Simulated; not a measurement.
# GdRh2Si2: the cost of one run

Program: an electronic-structure code. Level of theory: DFT PBE+U (U_eff = 6 eV on Gd 4f), scalar-relativistic, plane waves, PAW. These are calculated values, not measurements.

## 1. The system as given

Symmetry: I4/mmm, No. 139, tetragonal system. Conventional cell: a = 4.072 Å, b = 4.072 Å, c = 10.073 Å, α = 90.00°, β = 90.00°, γ = 90.00°. Gd (site symmetry 4/mmm) has 8 Si at 3.13 Å and 8 Rh at 3.24 Å as nearest neighbours. Around Si (site symmetry 4mm) lie 4 Rh at 2.41 Å and 1 Si at 2.47 Å and 4 Gd at 3.13 Å. Rh (site symmetry -4m2) is surrounded by 4 Si at 2.41 Å.

As a file:

```cif
data_structure
_symmetry_space_group_name_H-M 'I4/mmm'
_symmetry_Int_Tables_number 139
_cell_length_a 4.0716
_cell_length_b 4.0716
_cell_length_c 10.0725
_cell_angle_alpha 90.000
_cell_angle_beta 90.000
_cell_angle_gamma 90.000
_cell_volume 166.98
loop_
_atom_site_label
_atom_site_type_symbol
_atom_site_symmetry_multiplicity
_atom_site_Wyckoff_symbol
_atom_site_fract_x
_atom_site_fract_y
_atom_site_fract_z
_atom_site_occupancy
Gd1 Gd 2 a 0.00000 0.00000 0.00000 1
Si1 Si 4 e 0.50000 0.50000 0.12275 1
Rh1 Rh 4 d 0.00000 0.50000 0.25000 1
```

An earlier run at PBE+U (U_eff = 6 eV on Gd 4f) left this cell at 16.698 Å³/atom and -0.01 GPa (14×14×14 mesh).

## 2. Coarse mesh, to find the state of the open shells

The input, input.yaml:

```yaml
crystal:
  lattice:
    - [4.0716213354, 0.0, 0.0]
    - [0.0, 4.0716213354, 0.0]
    - [0.0, 0.0, 10.0725458991]
  atoms:
    - { symbol: Gd, position: [0.0, 0.0, 0.0], spin: 7.0 }
    - { symbol: Si, position: [0.0, 0.0, 0.6227543846] }
    - { symbol: Si, position: [0.0, 0.0, 0.3772456154] }
    - { symbol: Rh, position: [0.0, 0.5, 0.25] }
    - { symbol: Rh, position: [0.5, 0.0, 0.25] }
    - { symbol: Gd, position: [0.5, 0.5, 0.5], spin: 7.0 }
    - { symbol: Si, position: [0.5, 0.5, 1.1227543846] }
    - { symbol: Si, position: [0.5, 0.5, 0.8772456154] }
    - { symbol: Rh, position: [0.5, 1.0, 0.75] }
    - { symbol: Rh, position: [1.0, 0.5, 0.75] }
basis:
  ecutwfc: 420
  ecutrho_ratio: 4
kpoints:
  mp_grid: { grid: [4, 4, 2] }
hamiltonian:
  xc: pbe
  hubbard: { sites: [{ species: Gd, l: f, u_eff: 6.0 }] }
scf:
  occupations: { method: gaussian, width: 0.05 }
output:
  forces: true
  stress: true
  eigenvalues: true
  populations: true
  hubbard: { sites: [{ species: Gd, l: f }] }
magnetization:
  spin_polarized: true
```

The run is started by

```
$ dft run input.yaml --threads 4 --pin off --max-ram 10240MiB --backend cpu --events-out ev --progress --plain --runs-dir out
```

Q: Estimate wall time and peak memory on 4 threads of Arm Neoverse V2, shared host.

About 12 s, with a peak of 0.88 GiB.
